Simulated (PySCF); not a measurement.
# C₇H₁₀Si: NMR shifts and electronic excitations in gas and solvents

Aim: compute the NMR shifts and electronic excitations of C₇H₁₀Si (`C[SiH2]c1ccccc1`), and see what a dielectric continuum does where one was used.

The runs use PySCF 2.14.0, with density-fitted response routines of our own; the level of theory stands in each step. All values are computed, except where a source is named. Atoms are numbered from 0 throughout.

### Step 1. The molecule as given

18 atoms, charge 0, multiplicity 1; geometry from: GFN2-xTB. The atoms were then displaced at random by about 0.01 Å, so the start is not that level's minimum.

Bonds of the start (Å): C0–Si1 1.89, Si1–C2 1.90, C2–C3 1.38, C3–C4 1.42, C4–C5 1.37, C5–C6 1.39, C6–C7 1.39, C7–C2 1.36, C0–H8 1.12, C0–H9 1.06, C0–H10 1.09, Si1–H11 1.48, Si1–H12 1.45, C3–H13 1.06, C4–H14 1.09, C5–H15 1.08, C6–H16 1.08, C7–H17 1.07.

### Step 2. Optimising the geometry at PBE0-D3(BJ)/def2-SVP

The job: settings as JSON, then the geometry in Å.

```
{"job": {"xc": "PBE0", "basis": "def2-SVP", "d3": "d3bj", "grid": 1, "shake": 0.01, "kind": "geom"}, "charge": 0, "multiplicity": 1}
C      2.707240     0.506920    -1.096770
Si     1.852170    -0.636000     0.149570
C     -0.018540    -0.283090     0.215820
C     -0.485980     0.655010     1.112360
C     -1.879600     0.903840     1.165210
C     -2.750610     0.238840     0.335050
C     -2.238900    -0.696130    -0.561050
C     -0.873850    -0.939890    -0.618330
H      2.547420     1.579720    -0.806020
H      3.752310     0.342580    -1.147120
H      2.266780     0.397530    -2.089050
H      2.439410    -0.416070     1.492630
H      2.032510    -2.017620    -0.266040
H      0.135060     1.187400     1.783210
H     -2.263590     1.627510     1.878170
H     -3.809150     0.442140     0.392610
H     -2.920680    -1.212180    -1.222330
H     -0.519520    -1.668550    -1.310330
```

Launch:

```console
$ OMP_NUM_THREADS=1 python probes_run.py task.json out
```

The driver reads the jobs from task.json and runs them one after another.

Output:

```text
step   0  E = -561.53659829  max force = 0.051088
step   1  E = -561.54418860  max force = 0.006619
step   2  E = -561.54444457  max force = 0.002125
step   3  E = -561.54440408  max force = 0.003273
step   4  E = -561.54453581  max force = 0.000769
step   5  E = -561.54453889  max force = 0.000817
step   6  E = -561.54454883  max force = 0.000175
optimisation converged
```

It took 85 s on 1 thread of Arm Neoverse V1, shared host; peak memory 0.68 GiB.

Along the way: (the energy doesn't fall at every step)

```
step  energy from step 0 (eV)  largest force component (eV/Å)
   0                   0.0000                          2.6271
   1                  -0.2065                          0.3404
   2                  -0.2135                          0.1093
   3                  -0.2124                          0.1683
   4                  -0.2160                          0.0395
   5                  -0.2161                          0.0420
   6                  -0.2163                          0.0090
```

Distances of close pairs at the start and the end, largest changes first:

```
   bond  before (Å)  after (Å)  change (Å)
Si1–H12       1.454      1.497      +0.043
  C0–H9       1.059      1.101      +0.042
  C2–C7       1.363      1.403      +0.040
 C3–H13       1.058      1.095      +0.037
 C7–H17       1.066      1.094      +0.029
  C2–C3       1.379      1.404      +0.024
 Si1–C2       1.905      1.881      -0.024
  C3–C4       1.417      1.394      -0.023
```

The final coordinates are the input of the step that follows.

```
                         at the end point                value
  point group (found at 0.08 Å tolerance)                   C1
rotational constants (GHz, main isotopes)  3.928, 1.014, 0.908
                        dipole moment (D)                 0.85
```

### Step 3. Nuclear shieldings: PBE0/pcSseg-1 in acetone

The job: settings as JSON, then the geometry in Å.

```
{"job": {"kind": "nmr", "xc": "PBE0", "basis": "pcSseg-1", "solvent": "acetone", "pop": true}, "charge": 0, "multiplicity": 1}
C      2.696077     0.651685    -0.970151
Si     1.856483    -0.630727     0.118969
C      0.003295    -0.324669     0.212605
C     -0.523645     0.613221     1.114314
C     -1.890089     0.884376     1.153515
C     -2.757531     0.217149     0.289159
C     -2.254395    -0.720311    -0.611461
C     -0.886408    -0.987450    -0.646666
H      2.550573     1.660245    -0.552982
H      3.778289     0.464215    -1.047240
H      2.267835     0.639342    -1.984162
H      2.430408    -0.563561     1.500498
H      2.088687    -2.003422    -0.431957
H      0.142739     1.140341     1.804588
H     -2.281240     1.616646     1.864352
H     -3.829754     0.426348     0.320123
H     -2.931376    -1.248396    -1.287745
H     -0.507135    -1.730594    -1.354956
```

Level: GIAO PBE0/pcSseg-1 NMR shielding, non-relativistic, IEF-PCM acetone.

Output:

```text
coarse grid: 15432 points
cycle   1  E = -561.6761652407  dE =  9.252e-01  |g| = 4.102e-01  |ddm| = 3.989e+00
cycle   2  E = -561.6740818505  dE =  2.083e-03  |g| = 4.282e-01  |ddm| = 8.563e-01
cycle   3  E = -561.7226118548  dE = -4.853e-02  |g| = 3.053e-02  |ddm| = 3.916e-01
cycle   4  E = -561.7227029566  dE = -9.110e-05  |g| = 2.435e-02  |ddm| = 4.627e-02
cycle   5  E = -561.7228573785  dE = -1.544e-04  |g| = 5.571e-03  |ddm| = 2.547e-02
cycle   6  E = -561.7228654558  dE = -8.077e-06  |g| = 1.589e-03  |ddm| = 6.564e-03
final grid: 144104 points
cycle   7  E = -561.7702352799  dE = -2.625e-05  |g| = 7.528e-03  |ddm| = 4.338e-02
cycle   8  E = -561.7702321289  dE =  3.151e-06  |g| = 8.397e-03  |ddm| = 1.427e-02
cycle   9  E = -561.7702504745  dE = -1.835e-05  |g| = 7.136e-04  |ddm| = 6.995e-03
cycle  10  E = -561.7702505926  dE = -1.181e-07  |g| = 2.906e-04  |ddm| = 9.376e-04
cycle  11  E = -561.7702506152  dE = -2.264e-08  |g| = 5.346e-05  |ddm| = 2.910e-04
cycle  12  E = -561.7702506158  dE = -6.310e-10  |g| = 2.030e-05  |ddm| = 5.704e-05
converged SCF energy = -561.7702506158

GIAO shielding tensors (ppm)
atom      isotropic    diamagn.    paramagn.     s11        s22        s33       span
  0 C      188.341     253.941     -65.600    183.628    184.271    197.122     13.494
  1 Si     385.128     881.963    -496.835    365.804    376.251    413.329     47.524
  2 C       44.251     259.979    -215.728    -50.049     -9.377    192.179    242.229
  3 C       42.929     253.518    -210.589    -74.168     30.808    172.147    246.315
  4 C       50.409     253.983    -203.574    -62.419     36.783    176.864    239.283
  5 C       48.612     254.685    -206.073    -63.298     30.924    178.210    241.508
  6 C       50.400     253.990    -203.590    -62.224     36.662    176.762    238.986
  7 C       42.878     253.014    -210.137    -73.924     31.982    170.574    244.498
  8 H       30.803      31.012      -0.209     25.894     29.305     37.210     11.316
  9 H       30.864      27.130       3.734     26.584     26.936     39.071     12.488
 10 H       30.879      31.017      -0.138     26.164     29.378     37.094     10.930
 11 H       26.639      29.609      -2.970     23.310     25.356     31.250      7.940
 12 H       26.687      29.657      -2.970     23.098     25.624     31.339      8.241
 13 H       23.343      32.756      -9.413     19.381     22.254     28.396      9.015
 14 H       23.550      29.996      -6.445     20.098     24.009     26.544      6.446
 15 H       23.547      28.955      -5.408     20.218     24.183     26.239      6.020
 16 H       23.569      29.830      -6.260     20.145     24.034     26.529      6.384
 17 H       23.345      32.538      -9.193     19.406     22.364     28.263      8.857
```

Run time: 28 s. Hardware: 1 thread of Arm Neoverse V1, shared host; peak memory 0.99 GiB.

The references, computed at this level on geometries of the same kind, shield at (ppm): ¹H TMS 31.24, ¹³C TMS 185.4, ²⁹Si TMS 351.8. Their shielding less the atom's gives the shift. The references are single molecules in the same continuum. Atoms listed in one row are averaged.

```
      atoms                               environment  σ (ppm)  δ (ppm)
     C3, C7                               aromatic CH     42.9    142.5
         C2               substituted aromatic carbon     44.3    141.2
         C5                               aromatic CH     48.6    136.8
     C4, C6                               aromatic CH     50.4    135.0
         C0                methyl carbon bonded to Si    188.3     -2.9
   H13, H17                hydrogen on an aromatic CH    23.34     7.90
        H15                hydrogen on an aromatic CH    23.55     7.69
   H14, H16                hydrogen on an aromatic CH    23.56     7.68
   H11, H12       hydrogen on a silicon bonded to 2 C    26.66     4.58
H8, H9, H10  hydrogen on a methyl carbon bonded to Si    30.85     0.39
        Si1                silicon bonded to 2 C, 2 H    385.1    -33.3
```

The run also stored atomic charges by several schemes (e):

```
 atoms  Mulliken    IAO  Hirshfeld  ESP fit
    C0     -0.64  -0.72      -0.21    -0.46
   Si1      0.71   0.77       0.34     0.64
    C2     -0.38  -0.29      -0.10    -0.24
C3, C7     -0.10  -0.15      -0.05    -0.08
C4, C6     -0.09  -0.16      -0.05    -0.21
    C5     -0.11  -0.15      -0.05    -0.08
```

Mayer bond orders: C0–Si1 0.98, Si1–C2 0.86, C2–C3 1.40, C3–C4 1.44, C4–C5 1.42, C5–C6 1.42, C6–C7 1.44, C7–C2 1.41.

Ring of atoms C2, C3, C4, C5, C6, C7: NICS(0) -7.8, NICS(1) -11.4, NICS(1)zz -28.7 ppm (means of both faces).

### Step 4. NMR shieldings: PBE0/pcSseg-1 in chloroform

Settings changed since step 3:

```diff
@@ -1,2 +1,2 @@
-{"job": {"kind": "nmr", "xc": "PBE0", "basis": "pcSseg-1", "solvent": "acetone", "pop": true}, "charge": 0, "multiplicity": 1}
+{"job": {"kind": "nmr", "xc": "PBE0", "basis": "pcSseg-1", "solvent": "chloroform", "pop": false}, "charge": 0, "multiplicity": 1}
 C      2.696077     0.651685    -0.970151
```

With the program's defaults for keys left out, this is: GIAO PBE0/pcSseg-1 NMR shielding, non-relativistic, IEF-PCM chloroform.

Output:

```text
coarse grid: 15432 points
cycle   1  E = -561.6742022163  dE =  9.270e-01  |g| = 4.133e-01  |ddm| = 3.989e+00
cycle   2  E = -561.6708232639  dE =  3.379e-03  |g| = 4.368e-01  |ddm| = 8.872e-01
cycle   3  E = -561.7213133393  dE = -5.049e-02  |g| = 3.168e-02  |ddm| = 4.082e-01
cycle   4  E = -561.7213885567  dE = -7.522e-05  |g| = 2.673e-02  |ddm| = 5.027e-02
cycle   5  E = -561.7215777288  dE = -1.892e-04  |g| = 5.741e-03  |ddm| = 2.852e-02
cycle   6  E = -561.7215864644  dE = -8.736e-06  |g| = 1.548e-03  |ddm| = 6.829e-03
final grid: 144104 points
cycle   7  E = -561.7689673295  dE = -2.615e-05  |g| = 7.533e-03  |ddm| = 4.291e-02
cycle   8  E = -561.7689640551  dE =  3.274e-06  |g| = 8.426e-03  |ddm| = 1.458e-02
cycle   9  E = -561.7689825700  dE = -1.851e-05  |g| = 6.345e-04  |ddm| = 7.168e-03
cycle  10  E = -561.7689826558  dE = -8.580e-08  |g| = 2.974e-04  |ddm| = 8.769e-04
cycle  11  E = -561.7689826798  dE = -2.404e-08  |g| = 5.464e-05  |ddm| = 3.064e-04
cycle  12  E = -561.7689826805  dE = -6.546e-10  |g| = 2.119e-05  |ddm| = 5.871e-05
converged SCF energy = -561.7689826805

GIAO shielding tensors (ppm)
atom      isotropic    diamagn.    paramagn.     s11        s22        s33       span
  0 C      188.106     253.859     -65.753    183.435    184.014    196.868     13.433
  1 Si     385.098     881.970    -496.872    365.779    376.172    413.343     47.564
  2 C       44.301     259.963    -215.662    -49.974     -9.264    192.141    242.114
  3 C       43.052     253.585    -210.533    -74.090     31.628    171.620    245.711
  4 C       50.560     254.017    -203.457    -62.261     37.538    176.402    238.663
  5 C       48.831     254.679    -205.848    -63.051     31.792    177.753    240.805
  6 C       50.537     254.026    -203.489    -62.091     37.399    176.303    238.394
  7 C       42.974     253.066    -210.093    -73.866     32.698    170.089    243.955
  8 H       30.829      31.041      -0.212     25.937     29.343     37.207     11.270
  9 H       30.900      27.184       3.716     26.639     26.987     39.074     12.435
 10 H       30.893      31.036      -0.143     26.192     29.401     37.085     10.893
 11 H       26.622      29.582      -2.959     23.289     25.337     31.242      7.953
 12 H       26.676      29.636      -2.960     23.083     25.611     31.334      8.251
 13 H       23.407      32.824      -9.417     19.463     22.292     28.467      9.004
 14 H       23.618      30.021      -6.403     20.182     24.051     26.621      6.439
 15 H       23.616      28.961      -5.345     20.302     24.229     26.316      6.014
 16 H       23.636      29.853      -6.217     20.229     24.074     26.605      6.376
 17 H       23.402      32.596      -9.194     19.480     22.399     28.326      8.846
```

Run time: 26 s. Hardware: 1 thread of Arm Neoverse V1, shared host; peak memory 1.1 GiB.

Key values: δ C3 142.2, C2 140.9, C5 136.3, C4 134.6, H13 7.84, H15 7.63 ppm (means over like atoms).

### Step 5. Shielding tensors: PBE0/pcSseg-1 in water

Settings changed since step 4:

```diff
@@ -1,2 +1,2 @@
-{"job": {"kind": "nmr", "xc": "PBE0", "basis": "pcSseg-1", "solvent": "chloroform", "pop": false}, "charge": 0, "multiplicity": 1}
+{"job": {"kind": "nmr", "xc": "PBE0", "basis": "pcSseg-1", "solvent": "water", "pop": false}, "charge": 0, "multiplicity": 1}
 C      2.696077     0.651685    -0.970151
```

Method: GIAO PBE0/pcSseg-1 NMR shielding, non-relativistic, IEF-PCM water.

Output:

```text
coarse grid: 15432 points
cycle   1  E = -561.6766664905  dE =  9.247e-01  |g| = 4.094e-01  |ddm| = 3.989e+00
cycle   2  E = -561.6748987176  dE =  1.768e-03  |g| = 4.261e-01  |ddm| = 8.487e-01
cycle   3  E = -561.7229502791  dE = -4.805e-02  |g| = 3.032e-02  |ddm| = 3.876e-01
cycle   4  E = -561.7230455037  dE = -9.522e-05  |g| = 2.382e-02  |ddm| = 4.547e-02
cycle   5  E = -561.7231927062  dE = -1.472e-04  |g| = 5.521e-03  |ddm| = 2.478e-02
cycle   6  E = -561.7232005987  dE = -7.893e-06  |g| = 1.598e-03  |ddm| = 6.496e-03
final grid: 144104 points
cycle   7  E = -561.7705675011  dE = -2.627e-05  |g| = 7.529e-03  |ddm| = 4.350e-02
cycle   8  E = -561.7705643726  dE =  3.128e-06  |g| = 8.393e-03  |ddm| = 1.421e-02
cycle   9  E = -561.7705826926  dE = -1.832e-05  |g| = 7.327e-04  |ddm| = 6.961e-03
cycle  10  E = -561.7705828192  dE = -1.266e-07  |g| = 2.876e-04  |ddm| = 9.499e-04
cycle  11  E = -561.7705828413  dE = -2.207e-08  |g| = 5.329e-05  |ddm| = 2.862e-04
cycle  12  E = -561.7705828419  dE = -6.240e-10  |g| = 2.014e-05  |ddm| = 5.688e-05
converged SCF energy = -561.7705828419

GIAO shielding tensors (ppm)
atom      isotropic    diamagn.    paramagn.     s11        s22        s33       span
  0 C      188.400     253.962     -65.563    183.677    184.336    197.187     13.510
  1 Si     385.142     881.961    -496.819    365.817    376.278    413.331     47.514
  2 C       44.241     259.983    -215.742    -50.062     -9.407    192.192    242.254
  3 C       42.894     253.498    -210.604    -74.188     30.585    172.286    246.474
  4 C       50.368     253.974    -203.606    -62.460     36.581    176.983    239.444
  5 C       48.552     254.686    -206.133    -63.362     30.692    178.327    241.690
  6 C       50.363     253.979    -203.616    -62.258     36.466    176.881    239.138
  7 C       42.852     253.000    -210.148    -73.937     31.792    170.701    244.638
  8 H       30.796      31.005      -0.209     25.883     29.295     37.211     11.328
  9 H       30.854      27.116       3.738     26.569     26.922     39.070     12.501
 10 H       30.876      31.012      -0.136     26.158     29.373     37.097     10.939
 11 H       26.643      29.616      -2.973     23.315     25.361     31.252      7.937
 12 H       26.690      29.662      -2.973     23.102     25.627     31.340      8.239
 13 H       23.326      32.738      -9.411     19.359     22.244     28.377      9.018
 14 H       23.533      29.989      -6.457     20.076     23.998     26.524      6.448
 15 H       23.529      28.953      -5.425     20.196     24.171     26.218      6.022
 16 H       23.552      29.824      -6.272     20.123     24.024     26.509      6.386
 17 H       23.330      32.523      -9.193     19.387     22.355     28.247      8.860
```

It took 26 s on 1 thread of Arm Neoverse V1, shared host; peak memory 1.1 GiB.

In short: δ C3 142.6, C2 141.3, C5 136.9, C4 135.1, H13 7.91, H15 7.71 ppm (means over like atoms).

### Step 6. Nuclear shieldings: WP04/pcSseg-1 in chloroform

Settings changed since step 5:

```diff
@@ -1,2 +1,2 @@
-{"job": {"kind": "nmr", "xc": "PBE0", "basis": "pcSseg-1", "solvent": "water", "pop": false}, "charge": 0, "multiplicity": 1}
+{"job": {"kind": "nmr", "xc": "WP04", "basis": "pcSseg-1", "solvent": "chloroform", "pop": false}, "charge": 0, "multiplicity": 1}
 C      2.696077     0.651685    -0.970151
```

Level: GIAO WP04/pcSseg-1 NMR shielding, non-relativistic, IEF-PCM chloroform.

Output:

```text
coarse grid: 15432 points
cycle   1  E = -572.2168471583  dE =  7.541e-01  |g| = 6.963e-01  |ddm| = 4.171e+00
cycle   2  E = -572.1628128008  dE =  5.403e-02  |g| = 8.154e-01  |ddm| = 1.486e+00
cycle   3  E = -572.3458501229  dE = -1.830e-01  |g| = 7.045e-02  |ddm| = 8.237e-01
cycle   4  E = -572.3464295894  dE = -5.795e-04  |g| = 4.797e-02  |ddm| = 9.664e-02
cycle   5  E = -572.3470411212  dE = -6.115e-04  |g| = 1.221e-02  |ddm| = 5.194e-02
cycle   6  E = -572.3470804171  dE = -3.930e-05  |g| = 3.607e-03  |ddm| = 1.441e-02
cycle   7  E = -572.3470838009  dE = -3.384e-06  |g| = 5.147e-04  |ddm| = 3.352e-03
final grid: 144104 points
cycle   8  E = -572.4170315870  dE = -4.041e-05  |g| = 7.948e-03  |ddm| = 5.064e-02
cycle   9  E = -572.4170252222  dE =  6.365e-06  |g| = 9.380e-03  |ddm| = 1.733e-02
cycle  10  E = -572.4170486739  dE = -2.345e-05  |g| = 6.169e-04  |ddm| = 8.988e-03
cycle  11  E = -572.4170487490  dE = -7.510e-08  |g| = 2.393e-04  |ddm| = 7.565e-04
cycle  12  E = -572.4170487622  dE = -1.317e-08  |g| = 8.110e-05  |ddm| = 2.405e-04
cycle  13  E = -572.4170487636  dE = -1.441e-09  |g| = 3.565e-05  |ddm| = 1.037e-04
cycle  14  E = -572.4170487640  dE = -3.447e-10  |g| = 8.165e-06  |ddm| = 3.692e-05
converged SCF energy = -572.4170487640

GIAO shielding tensors (ppm)
atom      isotropic    diamagn.    paramagn.     s11        s22        s33       span
  0 C      174.823     254.479     -79.656    170.930    171.581    181.959     11.028
  1 Si     371.688     884.248    -512.560    354.852    365.558    394.655     39.804
  2 C       31.899     261.006    -229.107    -60.559    -22.450    178.706    239.265
  3 C       31.720     255.228    -223.508    -85.959     22.219    158.899    244.858
  4 C       39.328     254.820    -215.492    -73.053     27.597    163.438    236.491
  5 C       37.686     254.734    -217.048    -73.583     22.431    164.210    237.793
  6 C       39.303     254.762    -215.459    -72.930     27.478    163.362    236.293
  7 C       31.698     254.653    -222.955    -85.650     23.076    157.668    243.319
  8 H       31.156      32.165      -1.009     26.694     29.883     36.890     10.196
  9 H       31.190      26.873       4.317     27.423     27.650     38.497     11.073
 10 H       31.218      32.178      -0.960     26.948     29.935     36.771      9.823
 11 H       27.609      30.750      -3.141     24.401     26.361     32.066      7.665
 12 H       27.652      30.782      -3.130     24.178     26.620     32.158      7.980
 13 H       24.062      34.028      -9.966     20.310     22.801     29.074      8.764
 14 H       24.282      30.373      -6.092     20.968     24.492     27.385      6.417
 15 H       24.271      28.911      -4.640     21.054     24.658     27.101      6.047
 16 H       24.294      30.150      -5.856     21.004     24.510     27.368      6.364
 17 H       24.054      33.708      -9.653     20.314     22.900     28.949      8.635
```

It took 27 s on 1 thread of Arm Neoverse V1, shared host; peak memory 1.1 GiB.

This run: δ C3 141.4, C2 141.2, C5 135.4, C4 133.8, H13 7.49, H15 7.28 ppm (means over like atoms).

[end of part 1 of 2]
